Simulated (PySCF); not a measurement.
# CCSD(T)/SBKJC (core potential) run of [SnH3]− (SMILES [H][Sn-]([H])[H])

What is the vertical singlet–triplet gap of [SnH3]− at CCSD(T)/SBKJC (core potential)? 

The results are computed with PySCF 2.14.0.

4 further runs of the same task are left out: 4 set aside as unsound or not needed.

**1. Starting point**

[SnH3]−: 4 atoms, total charge -1, spin state singlet. As SMILES, `[H][Sn-]([H])[H]`. The shape comes from GFN2-xTB, which is rough for such elements, and wasn't checked as a minimum.

Bond lengths: Sn1–H2 1.948 Å, Sn1–H3 1.948 Å, Sn1–H4 1.949 Å. Angles: H2–Sn1–H3 93.3°, H2–Sn1–H4 93.4°, H3–Sn1–H4 93.5°.

**2. The energy at CCSD(T)/SBKJC (core potential)**

calc.py

```python
from pyscf import gto, scf, cc

molecule = gto.M(
    atom='''
Sn    -0.012056     0.010828     1.496039
H      3.094975    -0.063495    -0.475550
H     -1.486950     2.707052    -0.529898
H     -1.595949    -2.654385    -0.490592
''',
    verbose=3,
    unit='bohr',
    max_memory=1860,
    ecp={'Sn': 'sbkjc'},
    basis='sbkjc',
    charge=-1,
)

hf = scf.RHF(molecule)
hf.conv_tol = 1e-10
hf.kernel()
if not hf.converged:
    hf = hf.newton().run(hf.mo_coeff, hf.mo_occ)

mycc = cc.CCSD(hf)
mycc.kernel()
e_t = mycc.ccsd_t()
etot = mycc.e_tot + e_t
print('E = %.10f Eh' % etot)
```

Run with:

```sh
$ OMP_NUM_THREADS=1 python calc.py
```

What it wrote:

```text
converged SCF energy = -4.96534393409938
E(CCSD) = -5.043049873190032  E_corr = -0.07770593909064857
CCSD(T) correction = -0.000800210199302517
E = -5.0438500834 Eh
```

Run time: 1.4 s. Hardware: 1 thread of AMD EPYC 7R43 (Zen 3), shared host; peak memory 0.1 GiB.

**3. The triplet**

start.xyz

```xyz
4
H3Sn
Sn    -0.006380     0.005730     0.791670
H      1.637790    -0.033600    -0.251650
H     -0.786860     1.432510    -0.280410
H     -0.844540    -1.404640    -0.259610
```

calc.py

```python
from pyscf import gto, scf, cc

mol = gto.Mole()
mol.atom = 'start.xyz'
mol.verbose = 3
mol.ecp = {'Sn': 'sbkjc'}
mol.basis = 'sbkjc'
mol.max_memory = 1860
mol.charge = -1
mol.spin = 2
mol.build()

mf = scf.UHF(mol)
mf.conv_tol = 1e-10
mf.kernel()
if not mf.converged:
    mf = mf.newton().run(mf.mo_coeff, mf.mo_occ)

mycc = cc.CCSD(mf)
mycc.kernel()
e_t = mycc.ccsd_t()
e_final = mycc.e_tot + e_t
print('E(%s) = %.9f' % ('CCSD(T)', e_final))
```

Run with:

```sh
$ OMP_NUM_THREADS=1 python calc.py
```

What it wrote:

```text
WARN: HOMO 0.103335370504849 >= LUMO -0.149624731297765

converged SCF energy = -4.82657203953049  <S^2> = 2.0319433  2S+1 = 3.0212205
E(UCCSD) = -4.894795811237435  E_corr = -0.06822377170694338
UCCSD(T) correction = -0.00140490487341137
E(CCSD(T)) = -4.896200716
```

It took 2.1 s on 1 thread of AMD EPYC 7R43 (Zen 3), shared host; peak memory 0.097 GiB.

**4. Outcome**

Level: CCSD(T)/SBKJC (core potential).

| quantity | value |
| --- | --- |
| singlet: total energy | -5.04385 Eh |
| singlet: HOMO energy (Hartree–Fock orbitals) | -2.27 eV |
| singlet: LUMO energy (Hartree–Fock orbitals) | 7.82 eV |
| singlet: HOMO–LUMO gap (to an unbound level, set by the basis) | 10.09 eV |
| singlet: correlation energy | -78.5 mEh |
| singlet: (T) correction | -0.80 mEh |
| singlet: T1 diagnostic | 0.017 |
| triplet: total energy | -4.89620 Eh |
| triplet: HOMO energy (Hartree–Fock orbitals) (highest over α and β) | 1.70 eV |
| triplet: LUMO energy (Hartree–Fock orbitals) (lowest over α and β) | 4.59 eV |
| triplet: correlation energy | -69.6 mEh |
| triplet: (T) correction | -1.40 mEh |
| triplet: ⟨S²⟩ of the reference determinant | 2.032 |
| triplet: T1 diagnostic | 0.035 |
| vertical energy of the triplet above the singlet | 4.018 eV |

What this shows: At this shape the triplet lies 4.02 eV (93 kcal/mol) above the singlet. For an anion a state so high probably lies above electron detachment. Mulliken charges (singlet) of the mean-field density run from -0.30 on H4 to -0.11 on Sn1. The triples (singlet) make up 1.0 % of the correlation energy. The triples (triplet) make up 2.0 % of the correlation energy. The HOMO (triplet) lies at positive energy, 1.70 eV: the electron is unbound at this level or held by a compact basis; values depend on the basis.
